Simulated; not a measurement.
**ThH2 (I4/mmm): the equilibrium volume**

At what volume is ThH2 (I4/mmm) free of pressure?

Computed with an electronic-structure code (DFT PBEsol, scalar-relativistic, plane waves, PAW, unless a step's input says otherwise).

### 1 The structure to begin with

Symmetry: I4/mmm, No. 139, tetragonal system. Conventional cell: a = 4.222 Å, b = 4.222 Å, c = 5.179 Å, α = 90.00°, β = 90.00°, γ = 90.00°. Th (site symmetry 4/mmm) has 8 H at 2.48 Å as nearest neighbours. H (site symmetry -4m2) has 4 Th at 2.48 Å as nearest neighbours.

Structure file:

```cif
data_structure
_symmetry_space_group_name_H-M 'I4/mmm'
_symmetry_Int_Tables_number 139
_cell_length_a 4.2217
_cell_length_b 4.2217
_cell_length_c 5.1793
_cell_angle_alpha 90.000
_cell_angle_beta 90.000
_cell_angle_gamma 90.000
_cell_volume 92.31
loop_
_atom_site_label
_atom_site_type_symbol
_atom_site_symmetry_multiplicity
_atom_site_Wyckoff_symbol
_atom_site_fract_x
_atom_site_fract_y
_atom_site_fract_z
_atom_site_occupancy
Th1 Th 2 a 0.00000 0.00000 0.00000 1
H1 H 4 d 0.00000 0.50000 0.25000 1
```

### 2 At the starting volume (PBEsol, 6×6×6 mesh)

The input, input.yaml:

```yaml
crystal:
  lattice:
    - [-2.1108451596, 2.1108451596, 2.5896466225]
    - [2.1108451596, -2.1108451596, 2.5896466225]
    - [2.1108451596, 2.1108451596, -2.5896466225]
  atoms:
    - { symbol: Th, position: [0.0, 0.0, 0.0] }
    - { symbol: H, position: [0.75, 0.25, 0.5] }
    - { symbol: H, position: [0.25, 0.75, 0.5] }
basis:
  ecutwfc: 420
  ecutrho_ratio: 4
kpoints:
  mp_grid: { grid: [6, 6, 6] }
hamiltonian:
  xc: pbesol
scf:
  occupations: { method: gaussian, width: 0.05 }
output:
  forces: true
  stress: true
  eigenvalues: true
```

Started as:

```console
dft run input.yaml --threads 4 --pin off --max-ram 8192MiB --backend cpu --events-out ev --progress --plain --runs-dir out
```

Standard output, shortened:

```text
Warning: RAYON_NUM_THREADS=4 ignored (pool sized by the plan → 4); use --threads N
[...]
Pseudopotentials: kind: paw
Pseudopotential: Th, paw, valence charge 12, recommended cutoff 420 eV (normal), Th.paw
Pseudopotential: H, paw, valence charge 1, recommended cutoff 420 eV (normal), H.paw
Functional definition: PBEsol
[...]
Crystal: 3 atoms, lattice volume = 46.154 Å³
Basis set: ecut = 420 eV, 885 PW (Γ), exchange–correlation on 54×54×54 points (8 copies of the dense FFT grid, shifted against one another)
Bands: 11, of which v1, the nominal top of the filled ones, is band 7 counted from 1 (6 counted from 0)
Symmetry: 16 space group operations
Space group: I4/mmm (ITA 139), of the structure as read, at distance tolerance 3.6e-5 Å
k-points: 30 of 216
[...]
SCF iter   1: F=—  HF=-13088.684426 eV  |F-HF|=—  |Δ(HF+E_count)|=         —  Δρ=6.85e-3  dr2=1.59e-2  ethr=1.77e-3  ⟨swp⟩=4.0  Hψ=1597  notcnv=0
[...]
SCF iter   6: F=-13088.679503 eV  HF=-13088.679503 eV  |F-HF|=2.22e-10  |Δ(HF+E_count)|=   4.81e-9  Δρ=1.85e-6  dr2=4.35e-10  ethr=2.24e-10  ⟨swp⟩=2.6  Hψ=1290  notcnv=0
[...]
SCF converged after 6 iterations
Free energy (F): -13088.679503 eV
[...]
E sigma→0 (E₀):  -13088.678461 eV
Entropy (-TS):   -0.002083 eV (-0.694 meV/atom)
Fermi energy:    11.155014 eV
[...]
--- Forces (eV/Å), atoms counted from 1 ---
  atom   1  Th     0.00000000     0.00000000     0.00000000
  atom   2  H      0.00000000    -0.00000000     0.00000000
  atom   3  H     -0.00000000    -0.00000000     0.00000000
[...]
--- Stress (GPa, compression-positive) ---
      -12.453604      -0.000000      -0.000000
       -0.000000     -12.453604       0.000000
        0.000000       0.000000     -10.207972
  P = ⅓ Tr σ = -11.7051 GPa (-117.051 kbar)
--- Band table (eV; the first three rows and the last of 30) ---
  k-point 0: bands = ["-29.2266", "-6.6239", "-6.6239", "-6.5731", "3.4111", "7.7643", "11.0732", "11.0732", "11.9265", "12.0630", "12.0630"]
[...]
```

Wall time 0.56 s (4 threads of Arm Neoverse V1, shared host); peak memory 0.31 GiB.

This gives: volume 15.385 Å³/atom, pressure -11.71 GPa, metallic.

### 3 Shape and atoms relaxed at this volume (PBEsol, 6×6×6 mesh)

input.yaml: that of step 2 with these lines changed.

```diff
@@ -22 +22,5 @@
   eigenvalues: true
+relax:
+  f_tol: 0.04
+  max_steps: 40
+  cell: { stress_tol: 0.4, fix: [volume] }
```

Started as:

```console
dft run input.yaml --threads 4 --pin off --max-ram 8192MiB --backend cpu --events-out ev --progress --plain --runs-dir out
```

Standard output:

```text
Warning: RAYON_NUM_THREADS=4 ignored (pool sized by the plan → 4); use --threads N
Engine: dft, aarch64-unknown-linux-gnu
[... 4 set-up lines as earlier in the session ...]
  exchange = pbesol_x
  correlation = pbesol_c
Crystal: 3 atoms, lattice volume = 46.154 Å³
Basis set: ecut = 420 eV, 885 PW (Γ), exchange–correlation on 54×54×54 points (8 copies of the dense FFT grid, shifted against one another)
Bands: 11, of which v1, the nominal top of the filled ones, is band 7 counted from 1 (6 counted from 0)
[... 2 set-up lines as earlier in the session ...]
k-points: 30 of 216
Non-local potential: Th, projectors of the file, l = 0: 3, l = 1: 2, l = 2: 2, l = 3: 3
Non-local potential: H, projectors of the file, l = 0: 2, l = 1: 1
PAW form: soft (Blöchl's): semilocal exchange-correlation on the pseudo side does not see the compensation charge
PAW frozen core: Th, regenerated for the run's functional, and the local potential with it (the file was generated under x = pbe(κ = 0.804, μ = 0.2195149727645171), c = pbe(β = 0.06672455060314922))
PAW one-centre angular grid: Th, 590 points (default); XC on 64 Gauss nodes
PAW one-centre angular grid: H, 110 points (default); XC on 64 Gauss nodes
Initial density: superposition of atomic densities (neutral atoms: chi_scale 0, normalization atom), corrected by the library's trained network
Initial wavefunctions: pseudopotential atomic-orbital guess
Functional: x = pbesol(κ = 0.804, μ = 0.12345679012345678), c = pbesol(β = 0.046)
SCF iter   1: F=—  HF=-13088.684426 eV  |F-HF|=—  |Δ(HF+E_count)|=         —  Δρ=6.85e-3  dr2=1.59e-2  ethr=1.77e-3  ⟨swp⟩=4.0  Hψ=1597  notcnv=0
preconditioner: auto → none  [insulator: Δε(μ)=0.060 eV  Ē_g=11.862 eV  σ=0.050 eV  W_gap=0.59  n_scr=12 (ndim 8)  ℏωp=18.9 eV  f_vac=0.000  D(μ)=1.70/eV (n_scr^D=14)  ε∞_Penn≈3.5]
SCF iter   2: F=—  HF=-13088.679652 eV  |F-HF|=—  |Δ(HF+E_count)|=   4.77e-3  Δρ=2.24e-3  dr2=1.23e-3  ethr=1.14e-4  ⟨swp⟩=2.1  Hψ=643  notcnv=0
SCF iter   3: F=—  HF=-13088.679489 eV  |F-HF|=—  |Δ(HF+E_count)|=   1.63e-4  Δρ=5.20e-4  dr2=4.31e-5  ethr=8.76e-6  ⟨swp⟩=2.1  Hψ=461  notcnv=0
SCF iter   4: F=—  HF=-13088.679501 eV  |F-HF|=—  |Δ(HF+E_count)|=   1.17e-5  Δρ=1.64e-4  dr2=3.42e-6  ethr=3.08e-7  ⟨swp⟩=2.8  Hψ=545  notcnv=0
iter 5 did not close the SCF: its close was put off for the readings that it lacked (scf_convergence_deferred on its scf_iter line)
SCF iter   5: F=-13088.679503 eV  HF=-13088.679503 eV  |F-HF|=2.97e-9  |Δ(HF+E_count)|=   2.13e-6  Δρ=1.22e-5  dr2=3.14e-8  ethr=2.45e-8  ⟨swp⟩=2.8  Hψ=517  notcnv=0
SCF iter   6: F=-13088.679503 eV  HF=-13088.679503 eV  |F-HF|=2.22e-10  |Δ(HF+E_count)|=   4.87e-9  Δρ=1.85e-6  dr2=4.35e-10  ethr=2.24e-10  ⟨swp⟩=2.6  Hψ=1290  notcnv=0
SCF 1 converged in 6 iterations: F = -13088.679503 eV  dr2 = 4.35e-10
relax step   1: F+E_penalty+E_count = -13088.67950272 eV  Δ(F+E_penalty+E_count) = +0.000e0 eV  max|allowed force component| = 8.132e-20 eV/Å  Δτ_max = 0.0000 Å  P = -11.705 GPa  Ω = 46.154 Å³  fix = [volume]  reactions: volume -11.705 GPa  (6 SCF iters, dr2 threshold 1.00e-7 eV, accepted)
[... 10 lines left out ...]
relax step   2: F+E_penalty+E_count = -13088.69071767 eV  Δ(F+E_penalty+E_count) = -1.121e-2 eV  max|allowed force component| = 1.084e-19 eV/Å  Δτ_max = 0.0000 Å  P = -11.443 GPa  Ω = 46.154 Å³  energy of the carried Pulay correction = -1.968e-5 eV  fix = [volume]  reactions: volume -11.443 GPa  (4 SCF iters, dr2 threshold 3.00e-7 eV, accepted)
[... 7 lines left out ...]
relax step   3: F+E_penalty+E_count = -13088.69158107 eV  Δ(F+E_penalty+E_count) = -8.634e-4 eV  max|allowed force component| = 1.807e-20 eV/Å  Δτ_max = 0.0000 Å  P = -11.344 GPa  Ω = 46.154 Å³  energy of the carried Pulay correction = -2.727e-5 eV  fix = [volume]  reactions: volume -11.344 GPa  (4 SCF iters, dr2 threshold 3.00e-7 eV, accepted)
[... 8 lines left out ...]
relax step   4: F+E_penalty+E_count = -13088.69178171 eV  Δ(F+E_penalty+E_count) = -2.006e-4 eV  max|allowed force component| = 3.614e-20 eV/Å  Δτ_max = 0.0000 Å  P = -11.337 GPa  Ω = 46.154 Å³  fix = [volume]  reactions: volume -11.337 GPa  stress off target by 9.87e-3 GPa on what of the cell is left free  SCF on the basis re-selected at this cell (its energy is not comparable with the rows above)  (4 SCF iters)
basis re-selected at this cell: Δ(F+E_penalty+E_count) = -2.006e-4 eV, ΔP = +0.007 GPa vs the last step (what re-selecting the basis moved, of the pressure what is left beyond the Pulay correction that the steps carried, after the strain that the cell walked since its last selection, with what the two solves' SCF thresholds leave and, on support functions, any second-order correction that the steps lacked; it is no measure of the basis error at this ecutwfc). This SCF's stress stands 9.87e-3 GPa from its target on what of the cell is left free (relax.cell.stress_tol is 4.00e-1 GPa) and its largest allowed force component is 3.61e-20 eV/Å (relax.f_tol is 4.00e-2 eV/Å): within both
SCF converged after 4 iterations
Free energy (F): -13088.691782 eV
Harris-Foulkes:  -13088.691782 eV  (|F-HF|=3.27e-11)
Internal energy: -13088.690809 eV  (E = F + TS)
E sigma→0 (E₀):  -13088.691295 eV
Entropy (-TS):   -0.000972 eV (-0.324 meV/atom)
Fermi energy:    11.271028 eV
--- Per-component energies (eV) ---
  E_band       = -55.156311
  E_kinetic    = 246.924949
  E_local      = -428.231503  (includes V_loc(G=0)·N_el)
  E_nonlocal   = 160.524200
  E_hartree    = 106.110877
  E_xc         = -402.286609
  E_vxc        = -198.989902  (∫ρ·V_xc dr)
  E_paw        = -11873.723660  (= ΣΔE_a)
  E_vpaw       = -47.603651  (= ΣTr[D̂ρ^β])
  E_aug_tail   = -0.002155  (compensation charges beyond the density's cutoff)
  E_ewald      = -898.144236
  E_core_change = 0.137329  (= ΣΔE_core)
  E_smearing   = -0.000972  (= −TS)
  E_closure    = 0.000000  (closes the sum)
  Σ components = -13088.691782   (vs F -13088.691782, Δ=0.00e0)
--- Forces (eV/Å), atoms counted from 1 ---
  atom   1  Th     0.00000000     0.00000000     0.00000000
  atom   2  H      0.00000000    -0.00000000     0.00000000
  atom   3  H      0.00000000     0.00000000     0.00000000
  max |Σ_I F_I| component: 5.42e-20 eV/Å
--- Stress (GPa, compression-positive) ---
      -11.342335       0.000000      -0.000000
        0.000000     -11.342335       0.000000
        0.000000       0.000000     -11.327524
  P = ⅓ Tr σ = -11.3374 GPa (-113.374 kbar)
--- Band table (eV; the first three rows and the last of 30) ---
  k-point 0: bands = ["-29.2152", "-6.6147", "-6.6147", "-6.5740", "3.4108", "7.6548", "11.0993", "11.0993", "11.6508", "12.1348", "12.1348"]
  k-point 1: bands = ["-29.1990", "-6.8940", "-6.6686", "-6.6636", "4.2613", "6.9224", "11.2013", "11.5487", "11.7223", "11.8746", "12.4181"]
  k-point 2: bands = ["-29.1665", "-7.3791", "-6.8367", "-6.7744", "5.9891", "6.2075", "9.5569", "12.0176", "12.1992", "12.5587", "12.5896"]
  k-point 29: bands = ["-29.1336", "-7.5196", "-7.0159", "-7.0159", "5.1294", "8.0951", "8.5943", "12.2392", "12.2392", "12.2845", "12.9228"]
--- Relaxed structure (3 steps of the walk, 3 accepted, 1 SCFs on fresh bases) ---
  F+E_penalty+E_count = -13088.69178171 eV   max|allowed force component| = 3.614e-20 eV/Å   (the final SCF, on the basis selected at the relaxed cell)
  cell:  # Å, volume = 46.1544 Å³
    - [-2.0733247645870803, 2.0733247645870803, 2.684222972771667]
    - [2.0733247645870803, -2.0733247645870803, 2.684222972771667]
    - [2.0733247645870803, 2.0733247645870803, -2.684222972771667]
  atoms:
    - { symbol: Th, position: [-3.771956002248128e-36, 9.221986918882233e-36, 5.450030916634106e-36] }
    - { symbol: H, position: [0.75, 0.25, 0.5] }
    - { symbol: H, position: [0.25, 0.75, 0.5] }
```

It took 1.9 s on 4 threads of Arm Neoverse V1, shared host; peak memory 0.33 GiB.

How the relaxation went:

| step | energy from step 1 (meV/atom) | largest force component (eV/Å) | pressure (GPa) | volume (Å³/atom) |
| --- | --- | --- | --- | --- |
| 1 | 0.0 | 0.000 | -11.71 | 15.385 |
| 2 | -3.7 | 0.000 | -11.44 | 15.385 |
| 3 | -4.0 | 0.000 | -11.34 | 15.385 |
| 4 | -4.1 | 0.000 | -11.34 | 15.385 |

Step 1 is the start. Step 4 repeats the geometry before it on a plane-wave basis chosen anew for the final cell, which shifts the energy by -0.1 meV/atom. The run keeps the 16 symmetry operations that it found, so it can't reach a distortion that breaks them.

Read off: volume 15.385 Å³/atom, pressure -11.34 GPa, a metal on this mesh.

### 4 Stepping to 14.616 Å³/atom, shape and atoms relaxed (PBEsol, 6×6×6 mesh)

input.yaml: that of step 3 with these lines changed.

```diff
@@ -2,5 +2,5 @@
   lattice:
-    - [-2.1108451596, 2.1108451596, 2.5896466225]
-    - [2.1108451596, -2.1108451596, 2.5896466225]
-    - [2.1108451596, 2.1108451596, -2.5896466225]
+    - [-2.0381768768, 2.0381768768, 2.6387188774]
+    - [2.0381768768, -2.0381768768, 2.6387188774]
+    - [2.0381768768, 2.0381768768, -2.6387188774]
   atoms:
```

Started as:

```console
dft run input.yaml --threads 4 --pin off --max-ram 8192MiB --backend cpu --events-out ev --progress --plain --runs-dir out
```

Standard output, shortened:

```text
Warning: RAYON_NUM_THREADS=4 ignored (pool sized by the plan → 4); use --threads N
[...]
[... 4 set-up lines as earlier in the session ...]
[...]
Crystal: 3 atoms, lattice volume = 43.847 Å³
Basis set: ecut = 420 eV, 885 PW (Γ), exchange–correlation on 54×54×54 points (8 copies of the dense FFT grid, shifted against one another)
Bands: 11, of which v1, the nominal top of the filled ones, is band 7 counted from 1 (6 counted from 0)
[... 1 set-up line as earlier in the session ...]
Space group: I4/mmm (ITA 139), of the structure as read, at distance tolerance 3.5e-5 Å
k-points: 30 of 216
[...]
SCF iter   1: F=—  HF=-13088.838374 eV  |F-HF|=—  |Δ(HF+E_count)|=         —  Δρ=7.10e-3  dr2=1.58e-2  ethr=1.77e-3  ⟨swp⟩=4.0  Hψ=1615  notcnv=0
[...]
--- Stress (GPa, compression-positive) ---
       -8.042829       0.000000       0.000000
        0.000000      -8.042829       0.000000
        0.000000       0.000000      -8.593382
  P = ⅓ Tr σ = -8.2263 GPa (-82.263 kbar)
--- Band table (eV; the first three rows and the last of 30) ---
  k-point 0: bands = ["-28.3902", "-5.7551", "-5.7551", "-5.7086", "3.9202", "8.1947", "11.7768", "11.7768", "12.3500", "12.8918", "12.8918"]
[...]
--- Relaxed structure (1 steps of the walk, 1 accepted, 1 SCFs on fresh bases) ---
  F+E_penalty+E_count = -13088.83373097 eV   max|allowed force component| = 4.207e-30 eV/Å   (the final SCF, on the basis selected at the relaxed cell)
  cell:  # Å, volume = 43.8467 Å³
    - [-2.0381768768, 2.0381768768, 2.6387188774]
    - [2.0381768768, -2.0381768768, 2.6387188774]
    - [2.0381768768, 2.0381768768, -2.6387188774]
  atoms:
    - { symbol: Th, position: [0.0, 0.0, 0.0] }
    - { symbol: H, position: [0.7500000000000001, 0.24999999999999994, 0.5000000000000001] }
    - { symbol: H, position: [0.24999999999999994, 0.7500000000000001, 0.5000000000000001] }
```

Wall time 1 s (4 threads of Arm Neoverse V1, shared host); peak memory 0.33 GiB.

Step by step:

| step | energy from step 1 (meV/atom) | largest force component (eV/Å) | pressure (GPa) | volume (Å³/atom) |
| --- | --- | --- | --- | --- |
| 1 | 0.0 | 0.000 | -8.23 | 14.616 |
| 2 | 0.0 | 0.000 | -8.23 | 14.616 |

Step 1 is the start. Step 2 repeats the geometry before it on a plane-wave basis chosen anew for the final cell, which leaves the energy as it was.

Result: volume 14.616 Å³/atom, pressure -8.23 GPa, no gap.

### 5 Next volume: 13.885 Å³/atom, shape and atoms relaxed (PBEsol, 6×6×6 mesh)

input.yaml: that of step 4 with these lines changed.

```diff
@@ -2,5 +2,5 @@
   lattice:
-    - [-2.0381768768, 2.0381768768, 2.6387188774]
-    - [2.0381768768, -2.0381768768, 2.6387188774]
-    - [2.0381768768, 2.0381768768, -2.6387188774]
+    - [-2.003624831, 2.003624831, 2.5939861869]
+    - [2.003624831, -2.003624831, 2.5939861869]
+    - [2.003624831, 2.003624831, -2.5939861869]
   atoms:
```

Started as:

```console
dft run input.yaml --threads 4 --pin off --max-ram 8192MiB --backend cpu --events-out ev --progress --plain --runs-dir out
```

Standard output, shortened:

```text
Warning: RAYON_NUM_THREADS=4 ignored (pool sized by the plan → 4); use --threads N
[...]
[... 4 set-up lines as earlier in the session ...]
[...]
Crystal: 3 atoms, lattice volume = 41.654 Å³
Basis set: ecut = 420 eV, 821 PW (Γ), exchange–correlation on 54×54×54 points (8 copies of the dense FFT grid, shifted against one another)
Bands: 11, of which v1, the nominal top of the filled ones, is band 7 counted from 1 (6 counted from 0)
[... 2 set-up lines as earlier in the session ...]
k-points: 30 of 216
[...]
SCF iter   1: F=—  HF=-13088.925134 eV  |F-HF|=—  |Δ(HF+E_count)|=         —  Δρ=7.25e-3  dr2=1.52e-2  ethr=1.77e-3  ⟨swp⟩=4.0  Hψ=1636  notcnv=0
[...]
        0.000000      -4.473550       0.000000
        0.000000       0.000000      -4.734379
  P = ⅓ Tr σ = -4.5605 GPa (-45.605 kbar)
--- Band table (eV; the first three rows and the last of 30) ---
  k-point 0: bands = ["-27.5410", "-4.8626", "-4.8626", "-4.8026", "4.4658", "8.7984", "12.4665", "12.4665", "13.2013", "13.6385", "13.6385"]
[...]
--- Relaxed structure (2 steps of the walk, 2 accepted, 1 SCFs on fresh bases) ---
  F+E_penalty+E_count = -13088.92390416 eV   max|allowed force component| = 9.939e-20 eV/Å   (the final SCF, on the basis selected at the relaxed cell)
  cell:  # Å, volume = 41.6544 Å³
    - [-2.018543728875577, 2.018543728875577, 2.555783989646832]
    - [2.018543728875577, -2.018543728875577, 2.555783989646832]
    - [2.018543728875577, 2.018543728875577, -2.555783989646832]
  atoms:
    - { symbol: Th, position: [-3.6460539654748844e-36, -1.2379890859357992e-34, -1.5219361586226637e-34] }
    - { symbol: H, position: [0.7500000000000001, 0.24999999999999994, 0.5000000000000001] }
    - { symbol: H, position: [0.24999999999999994, 0.7500000000000001, 0.5000000000000001] }
```

Wall time 1.4 s (4 threads of Arm Neoverse V1, shared host); peak memory 0.32 GiB.

The steps of the relaxation:

```
step  energy from step 1 (meV/atom)  largest force component (eV/Å)  pressure (GPa)  volume (Å³/atom)
   1                            0.0                           0.000           -4.35            13.885
   2                           -1.0                           0.000           -4.56            13.885
   3                           -1.0                           0.000           -4.56            13.885
```

Step 1 is the start. Step 3 repeats the geometry before it on a plane-wave basis chosen anew for the final cell, which leaves the energy as it was. The run keeps the 16 symmetry operations that it found, so it can't reach a distortion that breaks them.

Read off: volume 13.885 Å³/atom, pressure -4.56 GPa, no gap.

### 6 Next volume: 13.317 Å³/atom, shape and atoms relaxed (PBEsol, 6×6×6 mesh)

input.yaml: that of step 5 with these lines changed.

```diff
@@ -2,5 +2,5 @@
   lattice:
-    - [-2.003624831, 2.003624831, 2.5939861869]
-    - [2.003624831, -2.003624831, 2.5939861869]
-    - [2.003624831, 2.003624831, -2.5939861869]
+    - [-1.9906611932, 1.9906611932, 2.5204804501]
+    - [1.9906611932, -1.9906611932, 2.5204804501]
+    - [1.9906611932, 1.9906611932, -2.5204804501]
   atoms:
```

Started as:

```console
dft run input.yaml --threads 4 --pin off --max-ram 8192MiB --backend cpu --events-out ev --progress --plain --runs-dir out
```

Standard output, shortened:

```text
Warning: RAYON_NUM_THREADS=4 ignored (pool sized by the plan → 4); use --threads N
[...]
[... 4 set-up lines as earlier in the session ...]
[...]
Crystal: 3 atoms, lattice volume = 39.952 Å³
Basis set: ecut = 420 eV, 805 PW (Γ), exchange–correlation on 54×54×54 points (8 copies of the dense FFT grid, shifted against one another)
Bands: 11, of which v1, the nominal top of the filled ones, is band 7 counted from 1 (6 counted from 0)
[... 1 set-up line as earlier in the session ...]
Space group: I4/mmm (ITA 139), of the structure as read, at distance tolerance 3.4e-5 Å
k-points: 30 of 216
[...]
SCF iter   1: F=—  HF=-13088.956945 eV  |F-HF|=—  |Δ(HF+E_count)|=         —  Δρ=7.29e-3  dr2=1.45e-2  ethr=1.77e-3  ⟨swp⟩=4.0  Hψ=1646  notcnv=0
[...]
       -0.938206       0.000000       0.000000
        0.000000      -0.938206       0.000000
        0.000000       0.000000      -1.120567
  P = ⅓ Tr σ = -0.9990 GPa (-9.990 kbar)
--- Band table (eV; the first three rows and the last of 30) ---
  k-point 0: bands = ["-26.8272", "-4.1060", "-4.1060", "-4.0353", "4.9381", "9.3114", "13.0570", "13.0570", "13.9190", "14.2643", "14.2643"]
[...]
--- Relaxed structure (2 steps of the walk, 2 accepted, 1 SCFs on fresh bases) ---
  F+E_penalty+E_count = -13088.95463872 eV   max|allowed force component| = 1.265e-19 eV/Å   (the final SCF, on the basis selected at the relaxed cell)
  cell:  # Å, volume = 39.9520 Å³
    - [-2.0018028673407215, 2.0018028673407215, 2.4925014501709146]
    - [2.0018028673407215, -2.0018028673407215, 2.4925014501709146]
    - [2.0018028673407215, 2.0018028673407215, -2.4925014501709146]
  atoms:
    - { symbol: Th, position: [-1.7466195867288012e-35, -5.37266413668691e-36, -1.2093531730601102e-35] }
    - { symbol: H, position: [0.75, 0.25000000000000006, 0.5] }
    - { symbol: H, position: [0.25000000000000006, 0.75, 0.5] }
```

Wall time 1.4 s (4 threads of Arm Neoverse V1, shared host); peak memory 0.32 GiB.

Relaxation path:

```csv
step,energy from step 1 (meV/atom),largest force component (eV/Å),pressure (GPa),volume (Å³/atom)
1,0.0,0.000,-0.80,13.317
2,-0.5,0.000,-1.00,13.317
3,-0.5,0.000,-1.00,13.317
```

Step 1 is the start. Step 3 repeats the geometry before it on a plane-wave basis chosen anew for the final cell, which leaves the energy as it was. The run keeps the 16 symmetry operations that it found, so it can't reach a distortion that breaks them.

This gives: volume 13.317 Å³/atom, pressure -1.00 GPa, metallic.

(Continued in part 2 of 2.)
